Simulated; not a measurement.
**Si₄H₇ radical: geometry optimisation**

The task: find the minimum of Si₄H₇ radical nearest to the start.

The runs use an electronic-structure code; UKS SPW92 (LDA)/def2-SVP.

**1. Starting geometry**

SMILES `[SiH]1[SiH2][SiH2][SiH2]1`, 11 atoms, charge 0, spin multiplicity 2.

Atoms are counted from 1 here; the program's logs count them from 0.

Bond lengths: Si1–Si2 2.341 Å, Si1–Si4 2.341 Å, Si1–H5 1.509 Å, Si2–Si3 2.375 Å, Si2–H6 1.507 Å, Si2–H7 1.510 Å, Si3–Si4 2.375 Å, Si3–H8 1.507 Å, Si3–H9 1.506 Å, Si4–H10 1.510 Å, Si4–H11 1.507 Å. Angles: Si2–Si1–Si4 92.6°, Si2–Si1–H5 127.9°, Si4–Si1–H5 127.8°, Si1–Si2–Si3 85.6°, Si1–Si2–H6 117.7°, Si1–Si2–H7 114.3°, Si3–Si2–H6 117.6°, Si3–Si2–H7 112.2°, H6–Si2–H7 108.2°, Si2–Si3–Si4 90.9°, Si2–Si3–H8 111.3°, Si2–Si3–H9 116.7°, Si4–Si3–H8 111.3°, Si4–Si3–H9 116.6°, H8–Si3–H9 109.1°, Si1–Si4–Si3 85.6°, Si1–Si4–H10 114.3°, Si1–Si4–H11 117.7° and more.

As a file:

```
Si   -0.94283    0.40302   -1.44558
Si   -1.28079    0.72476    0.84866
Si    0.54373   -0.76823    1.13904
Si    1.21373   -0.44689   -1.11706
H    -1.43620    1.26203   -2.58454
H    -2.61316    0.31978    1.42446
H    -0.96194    2.11793    1.33468
H     0.06530   -2.17804    1.37374
H     1.55002   -0.40726    2.20013
H     2.31205    0.58078   -1.24504
H     1.61549   -1.66498   -1.90800
```

**2. Relaxation**

Contents of input.yaml:

```yaml
crystal:
  periodic: [false, false, false]
  atoms:
    - { symbol: Si, position_ang: [-0.94283, 0.403016, -1.445577] }
    - { symbol: Si, position_ang: [-1.280792, 0.724764, 0.848663] }
    - { symbol: Si, position_ang: [0.543734, -0.768232, 1.139043] }
    - { symbol: Si, position_ang: [1.213726, -0.44689, -1.117061] }
    - { symbol: H, position_ang: [-1.436201, 1.26203, -2.584539] }
    - { symbol: H, position_ang: [-2.613162, 0.31978, 1.424458] }
    - { symbol: H, position_ang: [-0.961936, 2.117933, 1.334679] }
    - { symbol: H, position_ang: [0.065299, -2.178036, 1.373741] }
    - { symbol: H, position_ang: [1.550021, -0.407258, 2.200129] }
    - { symbol: H, position_ang: [2.312055, 0.580775, -1.245042] }
    - { symbol: H, position_ang: [1.615486, -1.664982, -1.907996] }
magnetization:
  spin_polarized: true
  initial_magnetization: 1
basis:
  gaussian: { orbitals: def2-SVP }
hamiltonian:
  xc: lda
output:
  forces: true
relax:
  f_tol: 0.003
  max_steps: 120
```

Started as:

```bash
$ dft run input.yaml --threads 1 --pin off --max-ram 2560MiB --backend cpu --events-out ev --progress --plain --runs-dir out
```

Log:

```text
Warning: RAYON_NUM_THREADS=1 ignored (pool sized by the plan → 1); use --threads N
The last accepted step is kept in <dir> (removed where the run ends without a failure and the disk answers)
Engine: dft, aarch64-unknown-linux-gnu
Functional definition: SPW92
  exchange = slater_x
  correlation = pw_c
1190 factors; their error is unknown
mean field evaluation 1: about -31483.7604 eV, gradient 1.3e1 eV
mean field evaluation 2: about -31484.3310 eV, gradient 1.1e1 eV
mean field evaluation 4: about -31485.3730 eV, gradient 5.6e-1 eV
mean field evaluation 8: about -31485.2462 eV, gradient 1.3e-1 eV
mean field evaluation 16: about -31485.2463 eV, gradient 1.6e-5 eV
mean field -31485.24632756 eV, -1157.0614610715 hartree, gradient 1.6e-5 eV, S^2 0.752317; 0 other end points of the search recorded, 0 dependent functions left out
the calculation of the forces begins
reference -31485.24636691 eV, -1157.0614625176 hartree; 32, 31 occupied and 75, 76 virtual orbitals, 1190 factors
relax step   1: F+E_penalty+E_count = -31485.24632756 eV  Δ(F+E_penalty+E_count) = +0.000e0 eV  max|allowed force component| = 2.772e-1 eV/Å  Δτ_max = 0.0000 Å  (27 SCF iters, accepted)
these checks for a lower state are left out or cut short: starts, cluster_reference, orbital_swaps, neighbouring_geometries, increment
1190 factors; their error is unknown
mean field -31485.25487626 eV, -1157.0617752303 hartree, gradient 1.1e-5 eV, S^2 0.752270; 0 other end points of the search recorded, 0 dependent functions left out
the calculation of the forces begins
reference -31485.25491551 eV, -1157.0617766727 hartree; 32, 31 occupied and 75, 76 virtual orbitals, 1190 factors
relax step   2: F+E_penalty+E_count = -31485.25487626 eV  Δ(F+E_penalty+E_count) = -8.549e-3 eV  max|allowed force component| = 6.465e-2 eV/Å  Δτ_max = 0.0186 Å  (28 SCF iters, accepted)
these checks for a lower state are left out or cut short: starts, cluster_reference, orbital_swaps, neighbouring_geometries, increment
1190 factors; their error is unknown
mean field -31485.25521957 eV, -1157.0617878469 hartree, gradient 1.1e-5 eV, S^2 0.752273; 0 other end points of the search recorded, 0 dependent functions left out
the calculation of the forces begins
reference -31485.25525886 eV, -1157.0617892908 hartree; 32, 31 occupied and 75, 76 virtual orbitals, 1190 factors
relax step   3: F+E_penalty+E_count = -31485.25521957 eV  Δ(F+E_penalty+E_count) = -3.433e-4 eV  max|allowed force component| = 1.394e-2 eV/Å  Δτ_max = 0.0071 Å  (24 SCF iters, accepted)
these checks for a lower state are left out or cut short: starts, cluster_reference, orbital_swaps, neighbouring_geometries, increment
1190 factors; their error is unknown
mean field evaluation 32: about -31485.2553 eV, gradient 9.9e-2 eV
mean field -31485.25535223 eV, -1157.0617927220 hartree, gradient 1.2e-5 eV, S^2 0.752277; 0 other end points of the search recorded, 0 dependent functions left out
the calculation of the forces begins
reference -31485.25539154 eV, -1157.0617941665 hartree; 32, 31 occupied and 75, 76 virtual orbitals, 1190 factors
relax step   4: F+E_penalty+E_count = -31485.25535223 eV  Δ(F+E_penalty+E_count) = -1.327e-4 eV  max|allowed force component| = 9.847e-3 eV/Å  Δτ_max = 0.0037 Å  (23 SCF iters, accepted)
these checks for a lower state are left out or cut short: starts, cluster_reference, orbital_swaps, neighbouring_geometries, increment
1190 factors; their error is unknown
mean field -31485.25558578 eV, -1157.0618013046 hartree, gradient 1.1e-5 eV, S^2 0.752299; 0 other end points of the search recorded, 0 dependent functions left out
the calculation of the forces begins
reference -31485.25562506 eV, -1157.0618027483 hartree; 32, 31 occupied and 75, 76 virtual orbitals, 1190 factors
relax step   5: F+E_penalty+E_count = -31485.25558578 eV  Δ(F+E_penalty+E_count) = -2.335e-4 eV  max|allowed force component| = 1.052e-2 eV/Å  Δτ_max = 0.0195 Å  (28 SCF iters, accepted)
these checks for a lower state are left out or cut short: starts, cluster_reference, orbital_swaps, neighbouring_geometries, increment
1190 factors; their error is unknown
mean field -31485.25566442 eV, -1157.0618041946 hartree, gradient 1.1e-5 eV, S^2 0.752303; 0 other end points of the search recorded, 0 dependent functions left out
the calculation of the forces begins
reference -31485.25570369 eV, -1157.0618056377 hartree; 32, 31 occupied and 75, 76 virtual orbitals, 1190 factors
relax step   6: F+E_penalty+E_count = -31485.25566442 eV  Δ(F+E_penalty+E_count) = -7.864e-5 eV  max|allowed force component| = 7.155e-3 eV/Å  Δτ_max = 0.0191 Å  (28 SCF iters, accepted)
these checks for a lower state are left out or cut short: starts, cluster_reference, orbital_swaps, neighbouring_geometries, increment
1190 factors; their error is unknown
mean field -31485.25568020 eV, -1157.0618047744 hartree, gradient 2.0e-5 eV, S^2 0.752306; 0 other end points of the search recorded, 0 dependent functions left out
the calculation of the forces begins
reference -31485.25571946 eV, -1157.0618062174 hartree; 32, 31 occupied and 75, 76 virtual orbitals, 1190 factors
relax step   7: F+E_penalty+E_count = -31485.25568020 eV  Δ(F+E_penalty+E_count) = -1.578e-5 eV  max|allowed force component| = 2.505e-3 eV/Å  Δτ_max = 0.0037 Å  (23 SCF iters, accepted)
1190 factors; their error is unknown
mean field evaluation 64: about -31485.3805 eV, gradient 2.8e-1 eV
mean field -31485.25568020 eV, -1157.0618047744 hartree, gradient 2.0e-5 eV, S^2 0.752306; 1 other end points of the search recorded, 0 dependent functions left out
the calculation of the forces begins
reference -31485.25571946 eV, -1157.0618062174 hartree; 32, 31 occupied and 75, 76 virtual orbitals, 1190 factors
Total energy: -31485.25571946 eV, -1157.0618062174 hartree
Atom 0 at    -0.914918     0.427301    -1.424541 Å, force    -0.000151    -0.000535    -0.000172 eV/Å
Atom 1 at    -1.273394     0.722035     0.845383 Å, force    -0.001971    -0.001081    -0.000868 eV/Å
Atom 2 at     0.539429    -0.754637     1.125568 Å, force     0.001459     0.002505    -0.000222 eV/Å
Atom 3 at     1.209045    -0.443408    -1.110536 Å, force    -0.001160    -0.001579    -0.001404 eV/Å
Atom 4 at    -1.443895     1.242083    -2.581440 Å, force    -0.000312     0.001371    -0.001116 eV/Å
Atom 5 at    -2.610372     0.300884     1.403939 Å, force    -0.000243    -0.000174    -0.000100 eV/Å
Atom 6 at    -0.972177     2.112680     1.359118 Å, force     0.001380    -0.001233     0.000828 eV/Å
Atom 7 at     0.064863    -2.166938     1.364493 Å, force    -0.000067     0.001032    -0.000303 eV/Å
Atom 8 at     1.547208    -0.388427     2.186276 Å, force     0.001327     0.000240     0.001749 eV/Å
Atom 9 at     2.332044     0.561357    -1.244135 Å, force    -0.000086    -0.000398     0.001774 eV/Å
Atom 10 at     1.587567    -1.670032    -1.903626 Å, force    -0.000175    -0.000149    -0.000167 eV/Å
Dipole moment:     0.000540     0.025814    -0.014613 e Å
```

It took 21 s on 1 thread of Arm Neoverse V2, shared host; peak memory 0.16 GiB.

The steps of the relaxation:

```tsv
step	energy from step 1 (eV)	largest force component (eV/Å)
1	0.0000	0.2772
2	-0.0085	0.0646
3	-0.0089	0.0139
4	-0.0090	0.0098
5	-0.0093	0.0105
6	-0.0093	0.0072
7	-0.0094	0.0025
```

Bonds that changed most:

```tsv
bond	before (Å)	after (Å)	change (Å)
Si1–Si2	2.341	2.317	-0.024
Si1–Si4	2.341	2.317	-0.024
Si2–Si3	2.375	2.355	-0.020
Si3–Si4	2.375	2.355	-0.020
Si2–H7	1.510	1.513	+0.003
Si4–H10	1.510	1.513	+0.003
Si4–H11	1.507	1.509	+0.002
Si2–H6	1.507	1.509	+0.002
```

**3. Summary of results**

```
             quantity      value
        energy gained  0.0094 eV
root mean square move    0.025 Å
        dipole moment     0.14 D
```

In words: Bond lengths: Si1–Si2 2.317 Å, Si1–Si4 2.317 Å, Si1–H5 1.511 Å, Si2–Si3 2.355 Å, Si2–H6 1.509 Å, Si2–H7 1.513 Å, Si3–Si4 2.355 Å, Si3–H8 1.509 Å, Si3–H9 1.508 Å, Si4–H10 1.513 Å, Si4–H11 1.509 Å. Angles: Si2–Si1–Si4 93.3°, Si2–Si1–H5 128.9°, Si4–Si1–H5 128.9°, Si1–Si2–Si3 85.3°, Si1–Si2–H6 117.7°, Si1–Si2–H7 114.8°, Si3–Si2–H6 117.6°, Si3–Si2–H7 112.5°, H6–Si2–H7 107.9°, Si2–Si3–Si4 91.3°, Si2–Si3–H8 111.3°, Si2–Si3–H9 116.5°, Si4–Si3–H8 111.3°, Si4–Si3–H9 116.5°, H8–Si3–H9 109.0°, Si1–Si4–Si3 85.3°, Si1–Si4–H10 114.8°, Si1–Si4–H11 117.7° and more. No frequencies were computed here.
